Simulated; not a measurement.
# Hf (100): surface energy and levels, part 2 of 3

The task, for Hf: compute energy, relaxation and work function or band edges of the (100) face.

DFT PBEsol, scalar-relativistic, plane waves, PAW. Earlier steps stand in the parts before.

### 5 Single point on the unrelaxed (100) slab

A dipole layer in the vacuum cancels the field that periodic copies would set up if the slab's two faces differ.

input.yaml reads:

```yaml
crystal:
  lattice:
    - [3.1602335644, 0.0, 0.0]
    - [0.0, 4.9962246985, 0.0]
    - [0.0, 0.0, 25.035089345]
  atoms:
    - { symbol: Hf, position: [0.0, 0.75, 0.299579518] }
    - { symbol: Hf, position: [0.0, 0.25, 0.3724596933] }
    - { symbol: Hf, position: [0.5, 0.75, 0.4088997809] }
    - { symbol: Hf, position: [0.5, 0.25, 0.4817799562] }
    - { symbol: Hf, position: [0.0, 0.75, 0.5182200438] }
    - { symbol: Hf, position: [0.0, 0.25, 0.5911002191] }
    - { symbol: Hf, position: [0.5, 0.75, 0.6275403067] }
    - { symbol: Hf, position: [0.5, 0.25, 0.700420482] }
basis:
  ecutwfc: 420
kpoints:
  mp_grid: { grid: [11, 7, 1] }
hamiltonian:
  xc: pbesol
scf:
  occupations: { method: gaussian, width: 0.1 }
output:
  forces: true
  eigenvalues: true
  write_density: true
  write_potential: true
  elf: true
  volumetric_format: npy
efield:
  axis: 3
  dipole_correction: true
  ramp_width: 0.04
```

The run is started by

```
$ dft run input.yaml --threads 2 --pin off --max-ram 5632MiB --backend cpu --events-out ev --progress --plain --runs-dir out
```

Output:

```text
Warning: RAYON_NUM_THREADS=2 ignored (pool sized by the plan → 2); use --threads N
Engine: dft, aarch64-unknown-linux-gnu
Pseudopotentials: kind: paw
Pseudopotential: Hf, paw, valence charge 26, recommended cutoff 420 eV (normal), Hf.paw
Functional definition: PBEsol
  exchange = pbesol_x
  correlation = pbesol_c
Crystal: 8 atoms, lattice volume = 395.285 Å³
Basis set: ecut = 420 eV, 7717 PW (Γ), exchange–correlation on 48×72×360 points (8 copies of the dense FFT grid, shifted against one another)
Bands: 125, of which v1, the nominal top of the filled ones, is band 104 counted from 1 (103 counted from 0)
Symmetry: 4 space group operations
k-points: 24 of 77
Non-local potential: Hf, projectors of the file, l = 0: 3, l = 1: 2, l = 2: 2, l = 3: 3
PAW form: soft (Blöchl's): semilocal exchange-correlation on the pseudo side does not see the compensation charge
PAW frozen core: Hf, regenerated for the run's functional, and the local potential with it (the file was generated under x = pbe(κ = 0.804, μ = 0.2195149727645171), c = pbe(β = 0.06672455060314922))
PAW one-centre angular grid: Hf, 590 points (default); XC on 64 Gauss nodes
Initial density: superposition of atomic densities (neutral atoms: chi_scale 0, normalization atom), corrected by the library's trained network
Initial wavefunctions: pseudopotential atomic-orbital guess
Functional: x = pbesol(κ = 0.804, μ = 0.12345679012345678), c = pbesol(β = 0.046)
SCF iter   1: F=—  HF=-124779.155202 eV  |F-HF|=—  |Δ(HF+E_count)|=         —  Δρ=5.32e-3  dr2=1.45e0  ethr=1.77e-3  p=0.000 e·Å  D=1.33e-13 V/Å  ΔV_dip=-0.00 eV  dr2_dipole=2.40e-7  V_vac-E_F(+/−)=3.78/3.78 eV  ⟨swp⟩=5.1  Hψ=9456  notcnv=0  defer=3
efield: sawtooth ramp at fractional position 0.9800 (placed from the atoms, in the widest stretch of the axis that holds none; the zero of the levels goes with the place), width 0.0400; the density the first Hamiltonian is built on has a dipole p = 0.000 e·Å; the dipole correction subtracts the counter field D = 1.33e-13 V/Å, which shifts the + side's vacuum level by -0.00 eV against the − side's; the planar-averaged density in the ramp window peaks in size at 5.8e-5 e/Å³
preconditioner: auto → LDOS  [metal: Δε(μ)=0.003 eV  Ē_g=16.764 eV  σ=0.100 eV  W_gap=0.02  n_scr=94 (ndim 8)  ℏωp=25.9 eV  f_vac=0.493  D(μ)=9.30/eV (n_scr^D=52)  β→1.0]
SCF iter   2: F=—  HF=-124779.107876 eV  |F-HF|=—  |Δ(HF+E_count)|=   4.73e-2  Δρ=2.22e-3  dr2=6.43e-2  ethr=6.99e-4  p=0.000 e·Å  D=1.61e-5 V/Å  ΔV_dip=-0.00 eV  dr2_dipole=3.90e-7  V_vac-E_F(+/−)=3.44/3.45 eV  ⟨swp⟩=2.0  Hψ=3699  notcnv=0  defer=262
SCF iter   3: F=—  HF=-124779.106435 eV  |F-HF|=—  |Δ(HF+E_count)|=   1.44e-3  Δρ=1.13e-3  dr2=1.42e-2  ethr=3.09e-5  p=0.000 e·Å  D=2.14e-6 V/Å  ΔV_dip=-0.00 eV  dr2_dipole=8.21e-8  V_vac-E_F(+/−)=3.49/3.49 eV  ⟨swp⟩=2.8  Hψ=5267  notcnv=0  defer=262
SCF iter   4: F=—  HF=-124779.103019 eV  |F-HF|=—  |Δ(HF+E_count)|=   3.42e-3  Δρ=3.40e-4  dr2=2.19e-3  ethr=6.81e-6  p=0.000 e·Å  D=1.17e-6 V/Å  ΔV_dip=-0.00 eV  dr2_dipole=3.61e-9  V_vac-E_F(+/−)=3.46/3.46 eV  ⟨swp⟩=2.0  Hψ=5025  notcnv=0  defer=262
SCF iter   5: F=—  HF=-124779.102976 eV  |F-HF|=—  |Δ(HF+E_count)|=   4.24e-5  Δρ=1.42e-4  dr2=1.14e-4  ethr=1.05e-6  p=0.000 e·Å  D=5.84e-7 V/Å  ΔV_dip=-0.00 eV  dr2_dipole=5.09e-10  V_vac-E_F(+/−)=3.45/3.45 eV  ⟨swp⟩=2.0  Hψ=4117  notcnv=0  defer=262
SCF iter   6: F=—  HF=-124779.103023 eV  |F-HF|=—  |Δ(HF+E_count)|=   4.73e-5  Δρ=5.35e-5  dr2=1.67e-5  ethr=5.50e-8  p=0.000 e·Å  D=1.39e-8 V/Å  ΔV_dip=-0.00 eV  dr2_dipole=1.54e-10  V_vac-E_F(+/−)=3.44/3.44 eV  ⟨swp⟩=2.2  Hψ=5046  notcnv=0  defer=262
SCF iter   7: F=—  HF=-124779.103096 eV  |F-HF|=—  |Δ(HF+E_count)|=   7.25e-5  Δρ=2.24e-5  dr2=1.73e-6  ethr=8.01e-9  p=-0.000 e·Å  D=-8.90e-8 V/Å  ΔV_dip=0.00 eV  dr2_dipole=7.84e-11  V_vac-E_F(+/−)=3.44/3.44 eV  ⟨swp⟩=2.5  Hψ=5513  notcnv=0  defer=122
SCF iter   8: F=—  HF=-124779.103098 eV  |F-HF|=—  |Δ(HF+E_count)|=   2.39e-6  Δρ=8.76e-6  dr2=3.51e-7  ethr=8.32e-10  p=-0.000 e·Å  D=-8.79e-8 V/Å  ΔV_dip=0.00 eV  dr2_dipole=1.25e-10  V_vac-E_F(+/−)=3.44/3.44 eV  ⟨swp⟩=2.2  Hψ=4934  notcnv=0  defer=122
SCF iter   9: F=-124779.103099 eV  HF=-124779.103099 eV  |F-HF|=1.39e-7  |Δ(HF+E_count)|=   3.33e-7  Δρ=3.95e-6  dr2=7.81e-8  ethr=4.81e-11  p=-0.000 e·Å  D=-4.90e-8 V/Å  ΔV_dip=0.00 eV  dr2_dipole=2.96e-11  V_vac-E_F(+/−)=3.44/3.44 eV  ⟨swp⟩=18.3  Hψ=28308  notcnv=0
SCF 1 converged in 9 iterations: F = -124779.103099 eV  dr2 = 7.81e-8
WARN: The output density's exchange-correlation potential varies sharply where the density is thin. Do not read a vacuum level from v_tot or v_xc, or from such a field of the output density. On a cell that repeats whose density bears no net charge and no dipole along the vacuum's axis use v_es (v_loc + v_h of the components); under efield.dipole_correction with no amplitude use v_es + v_field, which holds any external_charges[].barrier, or the levels of the report's work_function block, which leave it out; under a non-zero efield.amplitude the vacuum is tilted and has no level; on a cell that repeats and bears such a dipole with no correction it is tilted too, and efield.dipole_correction with no amplitude gives each side of its ramp a level where efield: is served; in a cell that repeats whose density bears a net charge (total_charge, or a fill off its count) it is curved and has none; of a slab under crystal.periodic whose density bears no net charge use v_es, which has a level on each side, short of where the two are joined; of another it falls or rises all the way out and has none; of a slab beside external_charges read slab_vacuum_level instead, which it has where they leave it neutral. The grid or the basis barely resolves most such structure, and the values can differ between equally converged runs; as a rule a tighter scf.convergence.dr2_threshold does not remove it. Where the density itself ripples (under the LDA too) a higher basis.ecutwfc lessens it. The files hold the spikes' plane waves up to the density's cutoff. Files: v_tot_of_output_density and the like, and their columns of v_z.tsv (output.write_potential); v_xc_of_output_density and the like, and their columns of v_comp_z.tsv (output.write_potential_components). Measured: with its Gaussian average of σ = 0.25 Å subtracted twice, the exchange-correlation potential is over 0.1 eV at 2126 of the grid points where the equally averaged density (valence and model cores) is under 1e-3 e/Å³, and 1.02 eV at the most among them, at an averaged density of 9.0e-8 e/Å³. The input density's (outcome.potential() and, of a run that writes arrays, v_tot and v_xc) is over 0.1 eV, so measured, at 722 points of its own thin density, 0.165 eV at the most. See output.write_potential in the manual, Limitations
SCF converged after 9 iterations
Free energy (F): -124779.103099 eV
Harris-Foulkes:  -124779.103099 eV  (|F-HF|=1.39e-7)
Internal energy: -124779.054249 eV  (E = F + TS)
E sigma→0 (E₀):  -124779.078674 eV
Entropy (-TS):   -0.048849 eV (-6.106 meV/atom)
Fermi energy:    7.098341 eV
Dipole field:    D = 0.000005 V/Å  (p = 0.000011 e·Å, saw-weighted, corrected)
Work function:   Φ+ = 3.4357 eV   Φ− = 3.4358 eV
Levels:          The Fermi level and band energies are counted from a zero that moves with the ramp; work functions are not
--- Per-component energies (eV) ---
  E_band       = -2380.269582
  E_kinetic    = 3390.220465
  E_local      = -362371.442694  (includes V_loc(G=0)·N_el)
  E_nonlocal   = -9910.372660
  E_hartree    = 178639.158101
  E_xc         = -2376.001896
  E_vxc        = -2119.595654  (∫ρ·V_xc dr)
  E_paw        = -54457.607536  (= ΣΔE_a)
  E_vpaw       = 11352.713314  (= ΣTr[D̂ρ^β])
  E_aug_tail   = -0.000010  (compensation charges beyond the density's cutoff)
  E_efield     = 0.000000  (sawtooth field / dipole correction)
  E_vefield    = 0.000000  (∫n·V_field dr)
  E_ewald      = 122296.983248
  E_core_change = 10.008733  (= ΣΔE_core)
  E_smearing   = -0.048849  (= −TS)
  E_closure    = 0.000000  (closes the sum)
  Σ components = -124779.103099   (vs F -124779.103099, Δ=0.00e0)
--- Forces (eV/Å), atoms counted from 1 ---
  atom   1  Hf     0.00000000     0.00000000     1.36613729
  atom   2  Hf     0.00000000     0.00000000    -0.19598583
  atom   3  Hf     0.00000000     0.00000000    -1.01334213
  atom   4  Hf     0.00000000     0.00000000    -0.38319140
  atom   5  Hf     0.00000000     0.00000000     0.38319406
  atom   6  Hf     0.00000000     0.00000000     1.01333957
  atom   7  Hf     0.00000000     0.00000000     0.19598150
  atom   8  Hf     0.00000000     0.00000000    -1.36613711
  max |Σ_I F_I| component: 4.06e-6 eV/Å
--- Band table (eV; the first three rows and the last of 24) ---
  k-point 0: bands = ["-55.4677", "-55.4677", "-54.6964", "-54.6925", "-54.6450", "-54.5873", "-54.5621", "-54.5566", "-24.1883", "-24.1875", "-24.1777", "-24.1748", "-23.8106", "-23.7771", "-23.7771", "-23.6305", "-23.5887", "-23.5318", "-23.5087", "-23.3517", "-23.2648", "-23.2372", "-23.1806", "-23.1308", "-23.1060", "-23.0895", "-23.0033", "-22.9953", "-22.9728", "-22.9612", "-22.9378", "-22.9093", "-5.4875", "-5.4875", "-5.4859", "-5.4859", "-5.4487", "-5.4487", "-5.4426", "-5.4426", "-5.4385", "-5.4384", "-5.4277", "-5.4277", "-5.3852", "-5.3852", "-4.6900", "-4.6898", "-4.6819", "-4.6816", "-4.6679", "-4.6677", "-4.6667", "-4.6664", "-4.6626", "-4.6625", "-4.6541", "-4.6530", "-4.6437", "-4.6281", "-4.6280", "-4.6159", "-4.6129", "-4.6119", "-4.6110", "-4.5965", "-4.5940", "-4.5939", "-4.5894", "-4.5863", "-4.5827", "-4.5804", "-4.5610", "-4.5603", "-4.5574", "-4.5526", "-4.5464", "-4.5426", "-4.5409", "-4.5403", "-4.5363", "-4.5322", "-4.5299", "-4.5270", "-4.5254", "-4.5240", "-4.5072", "-4.5052", "0.0403", "1.1266", "2.4180", "3.6304", "3.8446", "4.2050", "4.5662", "4.6591", "5.0922", "5.9097", "6.1212", "6.2966", "6.4578", "6.8461", "7.0616", "7.5573", "7.5945", "7.6615", "7.9281", "8.0734", "8.2361", "8.3332", "8.4356", "8.6227", "8.6263", "8.8052", "8.8410", "9.1327", "9.2776", "9.2977", "9.3827", "9.5046", "9.7020", "9.7190", "10.0361", "10.0376", "10.3846"]
  k-point 1: bands = ["-55.4676", "-55.4676", "-54.6948", "-54.6914", "-54.6426", "-54.5901", "-54.5633", "-54.5580", "-24.1914", "-24.1903", "-24.1756", "-24.1732", "-23.7779", "-23.7769", "-23.7768", "-23.6456", "-23.6370", "-23.5015", "-23.4484", "-23.3321", "-23.2996", "-23.2265", "-23.1721", "-23.1244", "-23.0990", "-23.0681", "-23.0394", "-23.0143", "-22.9816", "-22.9520", "-22.9506", "-22.9456", "-5.4875", "-5.4875", "-5.4861", "-5.4860", "-5.4487", "-5.4487", "-5.4426", "-5.4425", "-5.4385", "-5.4385", "-5.4277", "-5.4277", "-5.3852", "-5.3852", "-4.6902", "-4.6899", "-4.6822", "-4.6820", "-4.6685", "-4.6681", "-4.6668", "-4.6666", "-4.6635", "-4.6634", "-4.6531", "-4.6522", "-4.6424", "-4.6275", "-4.6275", "-4.6183", "-4.6175", "-4.6145", "-4.6044", "-4.5992", "-4.5974", "-4.5919", "-4.5890", "-4.5877", "-4.5787", "-4.5766", "-4.5626", "-4.5613", "-4.5575", "-4.5542", "-4.5457", "-4.5423", "-4.5420", "-4.5382", "-4.5340", "-4.5334", "-4.5299", "-4.5276", "-4.5246", "-4.5233", "-4.5074", "-4.5055", "0.2290", "1.2885", "2.5115", "3.5711", "3.8220", "4.0411", "4.5220", "4.6755", "5.3886", "5.7860", "6.2013", "6.3002", "6.4810", "6.5485", "7.1281", "7.2372", "7.5217", "7.7069", "7.8955", "8.2210", "8.2290", "8.2784", "8.4594", "8.4753", "8.5139", "8.6506", "8.6933", "9.1964", "9.2764", "9.3353", "9.4176", "9.4366", "9.5790", "9.7145", "9.9430", "10.3077", "10.4937"]
  k-point 2: bands = ["-55.4675", "-55.4675", "-54.6910", "-54.6890", "-54.6353", "-54.5983", "-54.5656", "-54.5614", "-24.1958", "-24.1944", "-24.1747", "-24.1732", "-23.7763", "-23.7763", "-23.6992", "-23.6630", "-23.6620", "-23.4610", "-23.3973", "-23.3447", "-23.2602", "-23.1967", "-23.1496", "-23.1148", "-23.1030", "-23.0812", "-23.0663", "-23.0480", "-23.0437", "-23.0038", "-22.9673", "-22.9629", "-5.4875", "-5.4875", "-5.4863", "-5.4863", "-5.4487", "-5.4487", "-5.4425", "-5.4425", "-5.4386", "-5.4386", "-5.4276", "-5.4276", "-5.3852", "-5.3852", "-4.6905", "-4.6902", "-4.6829", "-4.6829", "-4.6695", "-4.6692", "-4.6672", "-4.6671", "-4.6653", "-4.6653", "-4.6511", "-4.6504", "-4.6390", "-4.6271", "-4.6266", "-4.6202", "-4.6200", "-4.6192", "-4.6080", "-4.6017", "-4.5999", "-4.5955", "-4.5835", "-4.5802", "-4.5768", "-4.5716", "-4.5651", "-4.5630", "-4.5578", "-4.5556", "-4.5446", "-4.5431", "-4.5414", "-4.5370", "-4.5340", "-4.5319", "-4.5291", "-4.5279", "-4.5238", "-4.5224", "-4.5076", "-4.5063", "0.7688", "1.7544", "2.7851", "3.2422", "3.7906", "3.8580", "4.1874", "4.4753", "5.6761", "5.7798", "6.2912", "6.3119", "6.5498", "6.6539", "6.8557", "7.1092", "7.5423", "7.7525", "7.8399", "7.9075", "7.9285", "8.0288", "8.3119", "8.4389", "8.4798", "8.6514", "8.7538", "8.8567", "8.8922", "8.9403", "9.4363", "9.4847", "9.5616", "9.8764", "10.0754", "10.6975", "10.8215"]
  k-point 23: bands = ["-55.4476", "-55.4476", "-54.6651", "-54.6651", "-54.5971", "-54.5949", "-54.5476", "-54.5472", "-24.1897", "-24.1897", "-24.1515", "-24.1514", "-24.1319", "-24.1318", "-23.7422", "-23.7389", "-23.7094", "-23.7001", "-23.6010", "-23.5960", "-23.3714", "-23.3661", "-23.2530", "-23.2385", "-23.1761", "-23.1696", "-23.1409", "-23.1170", "-23.0910", "-23.0773", "-23.0555", "-23.0555", "-5.4865", "-5.4865", "-5.4856", "-5.4856", "-5.4573", "-5.4573", "-5.4509", "-5.4509", "-5.4279", "-5.4279", "-5.4116", "-5.4116", "-5.3989", "-5.3989", "-4.6899", "-4.6898", "-4.6753", "-4.6753", "-4.6740", "-4.6740", "-4.6738", "-4.6737", "-4.6511", "-4.6510", "-4.6485", "-4.6485", "-4.6232", "-4.6223", "-4.6214", "-4.6198", "-4.6097", "-4.6087", "-4.6076", "-4.6068", "-4.5996", "-4.5996", "-4.5879", "-4.5864", "-4.5803", "-4.5798", "-4.5697", "-4.5695", "-4.5554", "-4.5553", "-4.5485", "-4.5485", "-4.5392", "-4.5389", "-4.5385", "-4.5384", "-4.5330", "-4.5324", "-4.5251", "-4.5250", "-4.5107", "-4.5107", "3.6983", "3.7581", "4.0429", "4.0755", "4.3796", "4.4311", "5.5091", "5.5707", "5.7356", "5.7618", "6.2371", "6.2926", "6.4570", "6.5031", "6.7387", "6.7513", "7.2053", "7.2892", "7.5980", "7.6410", "7.7048", "7.7342", "8.5189", "8.5245", "8.7958", "8.8407", "9.2736", "9.3917", "9.6625", "9.7364", "10.0656", "10.1217", "10.2513", "10.3048", "10.6310", "10.6414", "11.3546"]
```

Wall time 1.9 min (2 threads of Arm Neoverse V1, shared host); peak memory 1.3 GiB.

This gives work function 3.44 eV.

Density in a lattice plane of the grid's cell (edges 3.16 and 25.04 Å, at 0.250 of the third edge), which holds Hf.

Values in e/Å³, 12 rows by 6 columns:
```
 0.00  0.00  0.00  0.00  0.00  0.00
 0.00  0.00  0.00  0.00  0.00  0.00
 0.07  0.08  0.12  0.18  0.12  0.08
 0.18  0.22  0.71  1.70  0.71  0.22
28.43  9.04  0.52  0.18  0.52  9.04
 0.22  0.40  4.52 14.05  4.52  0.40
 0.45  0.29  0.23  0.23  0.23  0.29
 0.74  0.35  0.12  0.09  0.12  0.35
 0.02  0.02  0.02  0.01  0.02  0.02
 0.00  0.00  0.00  0.00  0.00  0.00
 0.00  0.00  0.00  0.00  0.00  0.00
 0.00  0.00  0.00  0.00  0.00  0.00
```
Columns run along the first of these edges and rows up along the second, over one cell in 6 and 12 even steps from the bottom left corner. Atoms in the plane (fractional): Hf at (0.00, 0.37), Hf at (0.50, 0.48), Hf at (0.00, 0.59), Hf at (0.50, 0.70).

ELF in the same plane.

Ten even steps from ' ' (0.00) to '@' (0.85):
```
            
            
            
....      ..
##--......--
==--@@@@@@--
::--::::::--
@@@@::==::@@
--::::--::::
**::%%@@%%::
--..==**==..
%%++--%%--++
@@##..::..##
++==========
====--::--==
            
            
            
            
            
```
Columns run along the first of these edges and rows up along the second, over one cell in 6 and 20 even steps from the bottom left corner. Atoms in the plane (fractional): Hf at (0.00, 0.37), Hf at (0.50, 0.48), Hf at (0.00, 0.59), Hf at (0.50, 0.70).

Both are smooth fields of the valence electrons: close to the nuclei they are not physical.

The highest ELF values outside the cores: 0.73 between the atoms, 1.8 Å from Hf; 0.60 outside the outer layer, 2.0 Å from Hf.

### 6 Changed: preconditioner kerker

Edit input.yaml of step 5 so:

```diff
@@ -22,2 +22,3 @@
   occupations: { method: gaussian, width: 0.1 }
+  mixing: { preconditioner: kerker }
 output:
@@ -25,6 +26,2 @@
   eigenvalues: true
-  write_density: true
-  write_potential: true
-  elf: true
-  volumetric_format: npy
 efield:
```

The run is started by

```
$ dft run input.yaml --threads 2 --pin off --max-ram 5632MiB --backend cpu --events-out ev --progress --plain --runs-dir out
```

Output (excerpt; [...] marks lines left out):

```text
Warning: RAYON_NUM_THREADS=2 ignored (pool sized by the plan → 2); use --threads N
[...]
[... 3 set-up lines as earlier in the session ...]
[...]
Crystal: 8 atoms, lattice volume = 395.285 Å³
Basis set: ecut = 420 eV, 7717 PW (Γ), exchange–correlation on 48×72×360 points (8 copies of the dense FFT grid, shifted against one another)
[...]
  atom   1  Hf     0.00000000     0.00000000     1.36613913
  atom   2  Hf     0.00000000     0.00000000    -0.19598360
  atom   3  Hf     0.00000000     0.00000000    -1.01333594
  atom   4  Hf     0.00000000     0.00000000    -0.38318717
  atom   5  Hf     0.00000000     0.00000000     0.38314265
  atom   6  Hf     0.00000000     0.00000000     1.01334895
  atom   7  Hf     0.00000000     0.00000000     0.19602068
  atom   8  Hf     0.00000000     0.00000000    -1.36611477
[...]
--- Band table (eV; the first three rows and the last of 24) ---
[...]
```

Wall time 3.9 min (2 threads of Arm Neoverse V1, shared host); peak memory 1.2 GiB.

| run | ending | energy change | gap (eV) | force (eV/Å) | cycles | time |
| --- | --- | --- | --- | --- | --- | --- |
| step 5 | converged | 0 | 0.00 | 1.37 | 9 | 1.9 min |
| variant | converged | 0.0 meV/atom | 0.00 | 1.37 | 33 | 3.9 min |

Same state: the changed mixing leaves the energy within 0.5 meV/atom.

(Part 2 of 3 ends here.)
